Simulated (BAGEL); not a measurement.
**HF/STO-3G (density fitting with cc-pvqz-jkfit) run of CBrF3 (bromofluoroform)**

What is the energy change on altering one bond length of CBrF3 (bromofluoroform) at HF/STO-3G (density fitting with cc-pvqz-jkfit)? 

Program for the calculation: BAGEL 1.2.2.

8 further runs of the same task are left out: 8 that didn't finish.

## (1) The system as given

The species is CBrF3 (5 atoms), meant as a singlet with charge 0. SMILES: `FC(F)(F)Br`. Geometry: relaxed at PBE0-D4/def2-TZVP.

Bond lengths: F1–C2 1.321 Å, C2–F3 1.321 Å, C2–F4 1.321 Å, C2–Br5 1.931 Å. Angles: F1–C2–F3 108.8°, F1–C2–F4 108.8°, F1–C2–Br5 110.1°, F3–C2–F4 108.8°, F3–C2–Br5 110.1°, F4–C2–Br5 110.1°.

## (2) A single-point energy at HF/STO-3G (density fitting with cc-pvqz-jkfit)

Input file input.json:

```json
{ "bagel": [

{
  "title": "molecule",
  "basis": "sto-3g",
  "df_basis": "cc-pvqz-jkfit",
  "angstrom": true,
  "geometry": [
    { "atom": "F", "xyz": [       0.037000,       0.053990,       1.362470 ] },
    { "atom": "C", "xyz": [       0.040800,      -0.093400,       0.049910 ] },
    { "atom": "F", "xyz": [      -0.703820,      -1.138350,      -0.263400 ] },
    { "atom": "F", "xyz": [       1.279480,      -0.318030,      -0.349770 ] },
    { "atom": "Br", "xyz": [      -0.653460,       1.495800,      -0.799190 ] }
  ]
},

{ "title": "hf" },

{ "title": "print", "file": "orbitals.molden", "orbitals": true }

]}
```

Started as:

```
$ BAGEL_NUM_THREADS=1 BAGEL input.json > input.out
```

Output:

```text
* using 1 threads per process

  ===============================================================
  ===============================================================

  *** Geometry ***

  { "atom" : "F", "xyz" : [      0.069920,      0.102026,      2.574695 ] },
  { "atom" : "C", "xyz" : [      0.077101,     -0.176500,      0.094316 ] },
  { "atom" : "F", "xyz" : [     -1.330027,     -2.151170,     -0.497754 ] },
  { "atom" : "F", "xyz" : [      2.417867,     -0.600990,     -0.660970 ] },
  { "atom" : "Br", "xyz" : [     -1.234860,      2.826652,     -1.510250 ] },

  Number of auxiliary basis functions:      642

  Since a DF basis is specified, we compute 2- and 3-index integrals:
    o Being stored without compression. Storage requirement is 0.007 GB

  Number of basis functions:       38
  Number of electrons      :       68

    * METHOD: MOLECULE                             0.36

  *** RHF ***

  === Nuclear Repulsion ===
   368.3213080791

      * DIIS with orbital gradients will be used.

  === RHF iteration (sto-3g) ===
      0      -2875.94682190          0.02387769           0.07
      1      -2876.16197636          0.00809817           0.06
      2      -2876.18480986          0.00087644           0.06
      3      -2876.18566819          0.00012645           0.06
      4      -2876.18568220          0.00002365           0.06
      5      -2876.18568265          0.00000245           0.06
      6      -2876.18568266          0.00000033           0.06
      7      -2876.18568266          0.00000011           0.06
      8      -2876.18568266          0.00000002           0.06
      9      -2876.18568266          0.00000000           0.06
    * SCF iteration converged.

    * Permanent dipole moment:
           (   -0.069666,     0.159485,    -0.085216) a.u.

    * METHOD: HF                                   0.76

    * METHOD: PRINT                                0.00

  ===============================================================
```

It took 1.3 s on 1 thread of Arm Neoverse V1, shared host; peak memory 0.086 GiB.

## (3) The distorted shape, same level

Input file job.json:

```json
{ "bagel": [

{
  "title": "molecule",
  "basis": "sto-3g",
  "df_basis": "cc-pvqz-jkfit",
  "angstrom": true,
  "geometry": [
    { "atom": "F", "xyz": [       0.260412,       0.367511,       1.456474 ] },
    { "atom": "C", "xyz": [       0.264212,       0.220121,       0.143914 ] },
    { "atom": "F", "xyz": [      -0.703820,      -1.138350,      -0.263400 ] },
    { "atom": "F", "xyz": [       1.502892,      -0.004509,      -0.255766 ] },
    { "atom": "Br", "xyz": [      -0.430048,       1.809321,      -0.705186 ] }
  ]
},

{ "title": "hf" },

{ "title": "print", "file": "orbitals.molden", "orbitals": true }

]}
```

Started as:

```
$ BAGEL_NUM_THREADS=1 BAGEL job.json > job.out
```

Output:

```text
* using 1 threads per process

  ===============================================================
  ===============================================================

  *** Geometry ***

  { "atom" : "F", "xyz" : [      0.492107,      0.694495,      2.752337 ] },
  { "atom" : "C", "xyz" : [      0.499288,      0.415968,      0.271958 ] },
  { "atom" : "F", "xyz" : [     -1.330027,     -2.151170,     -0.497754 ] },
  { "atom" : "F", "xyz" : [      2.840054,     -0.008521,     -0.483328 ] },
  { "atom" : "Br", "xyz" : [     -0.812673,      3.419121,     -1.332608 ] },

  Number of auxiliary basis functions:      642

  Since a DF basis is specified, we compute 2- and 3-index integrals:
    o Being stored without compression. Storage requirement is 0.007 GB

  Number of basis functions:       38
  Number of electrons      :       68

    * METHOD: MOLECULE                             0.35

  *** RHF ***

  === Nuclear Repulsion ===
   351.6626030094

      * DIIS with orbital gradients will be used.

  === RHF iteration (sto-3g) ===
      0      -2875.78734458          0.02700189           0.07
      1      -2876.04996415          0.01377716           0.07
      2      -2876.11648498          0.00109077           0.06
      3      -2876.11766650          0.00023635           0.06
      4      -2876.11771561          0.00005562           0.06
      5      -2876.11771839          0.00001207           0.07
      6      -2876.11771854          0.00000289           0.07
      7      -2876.11771855          0.00000114           0.07
      8      -2876.11771855          0.00000060           0.07
      9      -2876.11771855          0.00000019           0.06
     10      -2876.11771855          0.00000004           0.07
     11      -2876.11771855          0.00000001           0.07
    * SCF iteration converged.

    * Permanent dipole moment:
           (   -0.170824,    -0.052172,    -0.112632) a.u.

    * METHOD: HF                                   0.92

    * METHOD: PRINT                                0.00

  ===============================================================
```

Wall time 1.4 s (1 thread of Arm Neoverse V1, shared host); peak memory 0.086 GiB.

## (4) What came out

Level: HF/STO-3G (density fitting with cc-pvqz-jkfit).

| quantity | value |
| --- | --- |
| first shape: total energy | -2876.18568 Eh |
| first shape: dipole moment | 0.49 D |
| first shape: HOMO energy | -9.45 eV |
| first shape: LUMO energy | 8.41 eV |
| first shape: HOMO–LUMO gap | 17.86 eV |
| distorted shape: total energy | -2876.11772 Eh |
| distorted shape: dipole moment | 0.54 D |
| distorted shape: HOMO energy | -9.44 eV |
| distorted shape: LUMO energy | 7.25 eV |
| distorted shape: HOMO–LUMO gap | 16.69 eV |
| energy change with the C2–F3 bond stretched from 1.321 to 1.717 Å | 1.849 eV |

In words: With the C2–F3 bond stretched from 1.321 to 1.717 Å the energy rises by 1.85 eV (178 kJ/mol). The first shape isn't relaxed at this level, so the change isn't measured from a minimum. The minimal basis adds a large error of its own.
